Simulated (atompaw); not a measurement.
# Sr: generating and testing a PAW (atompaw) potential

Do these settings give a usable potential? It is generated, then checked for scattering, ghosts and hardness.

Method: atompaw 4.2.0.5, LDA (PW92), scalar-relativistic.

## 1. Settings

Typed settings, in words:

```json
{
  "element": "strontium (Sr, Z = 38)",
  "type": "PAW",
  "frozen core": "[Ar] 3d10",
  "valence charge": "10",
  "reference configuration": "4s2 4p6 4d0 5s2 5p0",
  "partial waves": "4s (bound): rc 2.35 bohr; 5s (bound): rc 2.10 bohr; 4p (bound): rc 2.05 bohr; 5p (bound, empty): rc 2.75 bohr; 4d (bound, empty): rc 2.75 bohr; 4d channel at 0.9 Ry: rc 2.75 bohr",
  "local potential": "bessel scheme, radius 2.30 bohr",
  "core correction": "smooth core density matched at 1.95 bohr",
  "augmentation charge": "gaussian compensation charge, radius 2.05 bohr; PAW radius 2.75 bohr; waves and projectors: custom rrkj gramschmidtortho"
}
```

The outer shells as boxes (Hund's rule for the drawing; the calculation is spin-unpolarised):

```
[Ar] core
3d [↑↓][↑↓][↑↓][↑↓][↑↓]
4s [↑↓]
4p [↑↓][↑↓][↑↓]
4d [  ][  ][  ][  ][  ]
5s [↑↓]
5p [  ][  ][  ]
```

## 2. Generation

Sr.input

```
Sr 38
LDA-PW scalarrelativistic loggrid 1500 logderivrange -5 5 251
5 5 4 0 0 0
5 1 0
4 2 0
0 0 0
c
c
c
v
v
c
c
v
v
c
v
2
2.75 2.05 2.30 1.95
n
n
y
0.9
n
custom rrkj gramschmidtortho gaussian
bessel
2.35
2.10
2.05
2.75
2.75
2.75
PWSCFOUT
UPFDX 0.0125d0 UPFXMIN -7.d0 UPFZMESH 38.d0
END
```

On the command line:

```sh
$ atompaw < Sr.input > Sr.log
```

The output, the file Sr (summary file):

```text
 Completed calculations for Sr (AE)

 Exchange-correlation type: LDA, Perdew-Wang correlation

 Radial integration grid is logarithmic 
 r0 =   2.2442991E-04 h =   8.5283366E-03   n =      1500 rmax =   8.0000000E+01

 Scalar relativistic calculation

 AEatom converged in  33 iterations
   nz     =  38.00
   delta  =       1.123838896791E-14

 All Electron Orbital energies:         
  n  l      occupancy      energy
  1  0      2.0000000E+00 -1.1695767E+03
  2  0      2.0000000E+00 -1.5840023E+02
  3  0      2.0000000E+00 -2.4453025E+01
  4  0      2.0000000E+00 -3.0074656E+00
  5  0      2.0000000E+00 -2.6763830E-01
  2  1      6.0000000E+00 -1.4086950E+02
  3  1      6.0000000E+00 -1.8796785E+01
  4  1      6.0000000E+00 -1.6801745E+00
  5  1      0.0000000E+00 -9.6923641E-02
  3  2      1.0000000E+01 -9.4246644E+00
  4  2      0.0000000E+00 -1.0307224E-01

 Total energy
   Total                    :    -6351.63200864190821

 ---
 Completed calculations for Sr (SC)

 Exchange-correlation type: LDA, Perdew-Wang correlation

 Radial integration grid is logarithmic 
 r0 =   2.2442991E-04 h =   8.5283366E-03   n =      1500 rmax =   8.0000000E+01

 Scalar relativistic calculation

 SCatom converged in   3 iterations
   nz     =  38.00
   delta  =       9.335815919454E-17

 Valence Electron Orbital energies:         
  n  l      occupancy      energy
   4  0      2.0000000E+00 -3.0074656E+00
   5  0      2.0000000E+00 -2.6763830E-01
   4  1      6.0000000E+00 -1.6801745E+00
   5  1      0.0000000E+00 -9.6923642E-02
   4  2      0.0000000E+00 -1.0307224E-01

 Total energy
   Total                    :    -6351.63200864254941
   Valence                  :     -252.64958695432927

 PAW parameters: 
       lmax =            2
         rc =    2.7545525498498868     
        irc =         1105
   rc_shape =    2.0611501751790611     
    rc_vloc =    2.3028418953278234     
    rc_core =    1.9583228697004322     
   Vloc: truncated form - Vps(r)=A.sin(qr)/r for r<rc
   Projector type: RRKJ pseudization + Gram-Schmidt ortho.
   Gaussian compensation charge shape with gausstol =   1.0000E-04

 Number of basis functions     6
 No.   n  nodes  l      Energy         Cp coeff         Occ
  1    4    3    0   -0.3007466E+01  0.1000000E+01  0.2000000E+01
  2    5    4    0   -0.2676383E+00  0.8436394E+00  0.2000000E+01
  3    4    2    1   -0.1680175E+01  0.1000000E+01  0.6000000E+01
  4    5    3    1   -0.9692364E-01  0.3746634E+00  0.0000000E+00
  5    4    1    2   -0.1030722E+00  0.1000000E+01  0.0000000E+00
  6  999    2    2    0.9000000E+00  0.9066233E-01  0.0000000E+00

 Eigenvalues of overlap operator (in the basis of projectors):
    1        8.36632310E-03
    2        1.07031282E-01
    3        1.12235130E-01
    4        6.13286525E+00
    5        9.64350312E+00
    6        1.58473556E+01

 Orbital leakage outside PAW augmentation regions
   orb  is_core?  %out_of_sphere
   1 0    T           0.00
   2 0    T           0.00
   3 0    T           0.00
   4 0    F           1.09
   5 0    F          86.26
   2 1    T           0.00
   3 1    T           0.00
   4 1    F           4.26
   5 1    F          95.82
   3 2    T           0.00
   4 2    F          57.15

 Summary of PAW energies
   Total valence energy     :   -252.64880321817225
   Smooth energy            :     80.79950296641296
   One center               :   -333.44830618458519
   Smooth kinetic           :     20.57261038388273
   Vloc energy              :     32.43245707226859
   Smooth exch-corr         :    -10.16920529028433
   One-center xc            :   -192.22169945204837

  Detected negative values for pseudo core + nhat
    which may cause trouble 
  Please try reducing rc_core and or adjusting compensation charge shape
```

It took 6.8 s on 1 thread, shared host.

Partial waves on a coarse radial grid (AE all-electron, PS pseudo):

```csv
r (bohr),4d AE,4d PS,5s AE,5s PS
0.106,-0.0629,0.0003,-0.0944,-0.1053
0.212,-0.1693,0.0025,0.0161,-0.2044
0.317,-0.2051,0.0083,0.1376,-0.2909
0.423,-0.1728,0.0191,0.1342,-0.3618
0.529,-0.1015,0.0361,0.0505,-0.4129
0.635,-0.0144,0.0596,-0.0551,-0.4423
0.740,0.0738,0.0895,-0.1467,-0.4500
0.846,0.1576,0.1257,-0.2114,-0.4373
0.952,0.2327,0.1670,-0.2450,-0.4066
1.058,0.2976,0.2119,-0.2503,-0.3612
1.163,0.3519,0.2585,-0.2327,-0.3053
1.269,0.3973,0.3057,-0.1975,-0.2419
1.375,0.4339,0.3511,-0.1500,-0.1747
1.481,0.4628,0.3933,-0.0947,-0.1067
1.587,0.4852,0.4307,-0.0353,-0.0398
1.692,0.5019,0.4621,0.0250,0.0240
1.798,0.5139,0.4874,0.0850,0.0853
1.904,0.5219,0.5062,0.1429,0.1432
2.010,0.5266,0.5188,0.1974,0.1975
2.115,0.5286,0.5258,0.2476,0.2476
2.221,0.5283,0.5282,0.2939,0.2939
2.327,0.5262,0.5270,0.3357,0.3357
2.433,0.5225,0.5233,0.3731,0.3731
2.538,0.5177,0.5181,0.4058,0.4058
2.644,0.5119,0.5120,0.4345,0.4345
2.750,0.5054,0.5054,0.4592,0.4592
```

## 3. Scattering by logarithmic derivatives

Taken from the files of the generation run. The phase is arctan(r·u′/u) with u = r·R, unwrapped, with energies in Ry. A pole is an energy at which the radial function vanishes at the test radius. The pseudo phase is shifted by a multiple of π to meet the all-electron one at the reference energy. Levels narrower than the energy grid can be missing from the poles. The last column is the largest difference on the grid between −1 and +1 Ry.

```tsv
channel	radius (bohr)	reference (Ry)	poles AE	poles PS	window around the reference with phases within 0.05 rad (Ry)	largest difference near zero (rad)
s	2.75	-0.27	-2.90, 3.26	-2.90, 3.32	the whole range	0.003
p	2.75	-0.10	-1.44, 4.41	-1.44	below 1.1	0.031
d	2.75	-0.10	0.85	0.85	the whole range	0.000
```

Phases (rad) along the scan:

```csv
E (Ry),p AE,p PS,s AE,s PS
-5.00,1.391,1.393,1.381,1.381
-4.52,1.379,1.381,1.364,1.364
-4.04,1.363,1.365,1.337,1.337
-3.56,1.341,1.343,1.277,1.277
-3.08,1.308,1.310,-0.536,-0.536
-2.60,1.245,1.247,-1.724,-1.724
-2.12,1.022,1.025,-1.796,-1.796
-1.64,-1.340,-1.340,-1.852,-1.852
-1.16,-1.691,-1.690,-1.923,-1.923
-0.68,-1.793,-1.792,-2.040,-2.040
-0.20,-1.883,-1.883,-2.285,-2.285
0.28,-2.014,-2.014,-2.947,-2.946
0.76,-2.285,-2.275,-3.924,-3.921
1.24,-3.023,-2.949,-4.343,-4.341
1.72,-3.978,-3.881,-4.513,-4.511
2.20,-4.355,-4.290,-4.604,-4.601
2.68,-4.511,-4.460,-4.662,-4.658
3.16,-4.596,-4.548,-4.705,-4.700
3.64,-4.651,-4.604,-4.740,-4.734
4.12,-4.691,-4.642,-4.773,-4.765
4.60,-4.725,-4.670,-4.807,-4.795
```

## 4. Cutoff and ghost test in a Bessel basis

A separate test, outside the generator: the pseudo-atom's Hamiltonian at the reference potential is diagonalised in spherical Bessel functions j_l(qr) that vanish at 20 bohr, with q² up to the cutoff.

All-electron valence levels (Ry): 4s -3.0075, 5s -0.2676, 4p -1.6802, 5p -0.0969, 4d -0.1031. The lowest levels of each channel (Ry) by cutoff; the last column sums, over occupied levels, occupation times the distance from the level at 400 Ry. A positive value at high cutoff is not a bound level.

```csv
cutoff (Ry),s #1,s #2,p #1,p #2,d #1,f #1,Σ f·Δε (mRy)
8,-3.0036,-0.2568,-1.6364,-0.0728,-0.0934,0.0933,291.8
10,-3.0069,-0.2607,-1.6497,-0.0775,-0.1005,0.0933,198.2
15,-3.0072,-0.2656,-1.6763,-0.0950,-0.1030,0.0933,27.8
18,-3.0074,-0.2672,-1.6793,-0.0966,-0.1030,0.0933,5.8
21,-3.0074,-0.2675,-1.6798,-0.0966,-0.1031,0.0933,2.1
25,-3.0074,-0.2676,-1.6799,-0.0968,-0.1031,0.0933,1.7
30,-3.0075,-0.2676,-1.6800,-0.0969,-0.1031,0.0933,0.7
35,-3.0075,-0.2676,-1.6801,-0.0969,-0.1031,0.0933,0.2
40,-3.0075,-0.2676,-1.6801,-0.0969,-0.1031,0.0933,0.2
400,-3.0075,-0.2676,-1.6802,-0.0969,-0.1031,0.0933,0.0
```

The sum stays within 10 mRy from 18 Ry and within 1 mRy from 30 Ry. The sum leaves out empty levels, which can need more. Ghost test: no level below the all-electron spectrum of its channel (s, p, d, f tested).

## 5. Outcome

| quantity | value |
| --- | --- |
| cutoffs for 10 and 1 mRy, occupied levels | 18 Ry and 30 Ry |
| bound ghosts | none found |
| largest phase difference near zero energy, channels read | 0.031 rad |
| lowest eigenvalue of the overlap (Bessel basis) | 0.061 (s) |
| share of valence orbitals outside the PAW sphere | 4s 1 %, 5s 86 %, 4p 4 %, 5p 96 %, 4d 57 % |
| UPF file | not written |

**Reading.** The potential is soft on the atom at that tolerance: the looser tolerance needs 18 Ry. The Bessel-basis test finds no level below the valence levels. Of the channels read, p scatters worst near zero energy, by up to 0.03 rad. The pseudo core plus compensation charge is negative at some radii, so no UPF file was written. All of this concerns the isolated atom, not yet a solid.
